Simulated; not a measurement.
# BH2Br− (SMILES [BH2-]Br) at 6 levels

Wanted: a comparison of 6 runs (U-r2SCAN/STO-3G, U-revPBE/STO-3G, UCAM-B3LYP/STO-3G, UHSE06/STO-3G, UCCSD/STO-3G, UCCSD(T)/STO-3G) of BH2Br−. 

The results are computed with an electronic-structure code.

7 further runs of the same task are left out: 6 that didn't finish, 1 set aside as unsound or not needed.

## Step 1: Starting point

BH2Br−: 4 atoms, total charge -1, spin state doublet. SMILES: `[BH2-]Br`. The H3–B1 distance was set to 2.426 Å, away from the relaxed value. At this shape a bond of the SMILES string is far longer than usual.

Bond lengths: B1–Br2 2.076 Å, B1–H4 1.213 Å. Angles: Br2–B1–H4 109.1°.

## Step 2: A single-point energy at U-r2SCAN/STO-3G (run 1)

input.yaml reads:

```yaml
crystal:
  periodic: [false, false, false]
  atoms:
    - {symbol: B, position_ang: [0.009085, 1.159357, -0.544043]}
    - {symbol: Br, position_ang: [1.929715, 1.591387, 0.115747]}
    - {symbol: H, position_ang: [-0.770230, -0.861690, 0.547550]}
    - {symbol: H, position_ang: [0.000395, 1.142497, -1.756633]}
basis:
  gaussian:
    orbitals: STO-3G
accuracy: high
total_charge: -1
magnetization:
  spin_polarized: true
  initial_magnetization: 1
hamiltonian:
  xc: r2scan
```

Started as:

```
dft run input.yaml --threads 1 --pin off --max-ram 2610MiB --events-out events.jsonl --progress --plain --runs-dir runs
```

The program printed:

```text
Warning: RAYON_NUM_THREADS=1 ignored (pool sized by the plan → 1); use --threads N
Functional definition: r2SCAN
  name "r2SCAN"
  parameter k0 = 0.174
  parameter k1 = 0.065
  parameter a1 = 4.9479
  exchange = r2scan_x(k0 = k0, k1 = k1, a1 = a1)
  correlation = r2scan_c
337 factors; integrals over basis functions are off by at most 7.6e-8 eV
mean field evaluation 1: about -69970.5264 eV, gradient 1.0e1 eV
mean field evaluation 2: about -69954.8660 eV, gradient 2.0e1 eV
mean field evaluation 4: about -69974.1626 eV, gradient 4.1e0 eV
mean field evaluation 8: about -69974.3909 eV, gradient 1.7e0 eV
mean field evaluation 16: about -69974.3652 eV, gradient 1.4e-2 eV
mean field -69974.44484355 eV, -2571.5134176182 hartree, gradient 1.8e-8 eV, S^2 1.076567; 0 other end points of the search recorded, 0 dependent functions left out
reference -69974.44484435 eV, -2571.5134176476 hartree; 22, 21 occupied and 3, 4 virtual orbitals, 337 factors
Total energy: -69974.44484435 eV, -2571.5134176476 hartree
```

Wall time 6 s (1 thread of Arm Neoverse V1, shared host); peak memory 0.21 GiB.

## Step 3: A single-point energy at U-revPBE/STO-3G (run 2)

job.yaml reads:

```yaml
crystal:
  periodic: [false, false, false]
  atoms:
    - {symbol: B, position_ang: [0.009085, 1.159357, -0.544043]}
    - {symbol: Br, position_ang: [1.929715, 1.591387, 0.115747]}
    - {symbol: H, position_ang: [-0.770230, -0.861690, 0.547550]}
    - {symbol: H, position_ang: [0.000395, 1.142497, -1.756633]}
basis:
  gaussian:
    orbitals: STO-3G
magnetization:
  spin_polarized: true
  initial_magnetization: 1
accuracy: high
total_charge: -1
hamiltonian:
  xc: {name: revPBE}
```

Started as:

```
dft run job.yaml --threads 1 --pin off --max-ram 2610MiB --events-out events.jsonl --progress --plain --runs-dir runs
```

The program printed:

```text
Warning: RAYON_NUM_THREADS=1 ignored (pool sized by the plan → 1); use --threads N
Functional definition: revPBE
  name "revPBE"
  parameter kappa = 1.245
  parameter beta = 0.06672455060314922
  exchange = pbe_x(kappa = kappa, mu = beta*pi^2/3)
  correlation = pbe_c(beta = beta)
337 factors; integrals over basis functions are off by at most 7.6e-8 eV
mean field evaluation 1: about -69962.0657 eV, gradient 1.1e1 eV
mean field evaluation 2: about -69945.4247 eV, gradient 1.9e1 eV
mean field evaluation 4: about -69964.6729 eV, gradient 9.0e0 eV
mean field evaluation 8: about -69965.6995 eV, gradient 6.5e0 eV
mean field evaluation 16: about -69966.1835 eV, gradient 6.1e-9 eV
mean field -69966.18346027 eV, -2571.2098173824 hartree, gradient 3.7e-8 eV, S^2 0.755041; 2 other end points of the search recorded, 0 dependent functions left out
reference -69966.18346240 eV, -2571.2098174608 hartree; 22, 21 occupied and 3, 4 virtual orbitals, 337 factors
Total energy: -69966.18346240 eV, -2571.2098174608 hartree
```

It took 2.2 s on 1 thread of Arm Neoverse V1, shared host; peak memory 0.12 GiB.

Runs 3 to 5 aren't shown in full; the table further down has their settings and results.

## Step 4: A single-point energy at UCCSD(T)/STO-3G (run 6)

run.yaml reads:

```yaml
crystal:
  periodic: [false, false, false]
  atoms:
    - symbol: B
      position_ang: [0.009085, 1.159357, -0.544043]
    - symbol: Br
      position_ang: [1.929715, 1.591387, 0.115747]
    - symbol: H
      position_ang: [-0.770230, -0.861690, 0.547550]
    - symbol: H
      position_ang: [0.000395, 1.142497, -1.756633]
basis:
  gaussian:
    orbitals: STO-3G
scf:
  omitted_lower_state_checks: [cluster_reference, increment]
accuracy: high
correlation:
  method: ccsd_t
  frozen_orbitals: {B: 1, Br: 9, H: 0}
magnetization:
  spin_polarized: true
  initial_magnetization: 1
total_charge: -1
```

Started as:

```
dft run run.yaml --threads 1 --pin off --max-ram 2610MiB --events-out events.jsonl --progress --plain --runs-dir runs
```

The program printed:

```text
Warning: RAYON_NUM_THREADS=1 ignored (pool sized by the plan → 1); use --threads N
[... 15 lines left out ...]
10 core orbitals not correlated: weight in the atoms' cores, before any rotation towards them, 1.000 or more for the frozen orbitals, at most 0.000 for the correlated occupied ones
[... 47 lines left out ...]
Total energy: -69931.43226972 eV, -2569.9327346849 hartree
Checks for a lower state left out: cluster_reference, increment
```

Run time: 0.91 s. Hardware: 1 thread of Arm Neoverse V1, shared host.

## Step 5: Overview of the runs

```csv
run,level,frozen core orbitals,energy (Eh),⟨S²⟩,wall time
1,U-r2SCAN/STO-3G,–,-2571.513418,1.077,6 s
2,U-revPBE/STO-3G,–,-2571.209817,0.755,2.2 s
3,UCAM-B3LYP/STO-3G,–,-2571.475852,0.977,2.2 s
4,UHSE06/STO-3G,–,-2571.171831,0.946,3 s
5,UCCSD/STO-3G,10,-2569.931326,1.554,0.84 s
6,UCCSD(T)/STO-3G,10,-2569.932735,1.554,0.91 s
```

## Step 6: Summary of results

| quantity | value |
| --- | --- |
| run 6: total energy | -2569.93273 Eh |
| run 6: correlation energy (10 core orbitals frozen) | -53.3 mEh |
| run 6: (T) correction | -1.41 mEh |
| run 6: ⟨S²⟩ of the reference determinant | 1.554 |
| run 6: T1 diagnostic | 0.056 |

Totals of different functionals can't be ranked against each other. In runs 1, 2, 3, 4, 5, 6 the basis is minimal, so the values are rough. Spin contamination of the reference: run 5 ⟨S²⟩ = 1.55, run 6 ⟨S²⟩ = 1.55, run 1 ⟨S²⟩ = 1.08, run 3 ⟨S²⟩ = 0.98, run 4 ⟨S²⟩ = 0.95. Where it is this large, the reference is a mixture of spin states, and values that rest on it are in doubt. All runs together took 15 s, the longest 6 s.
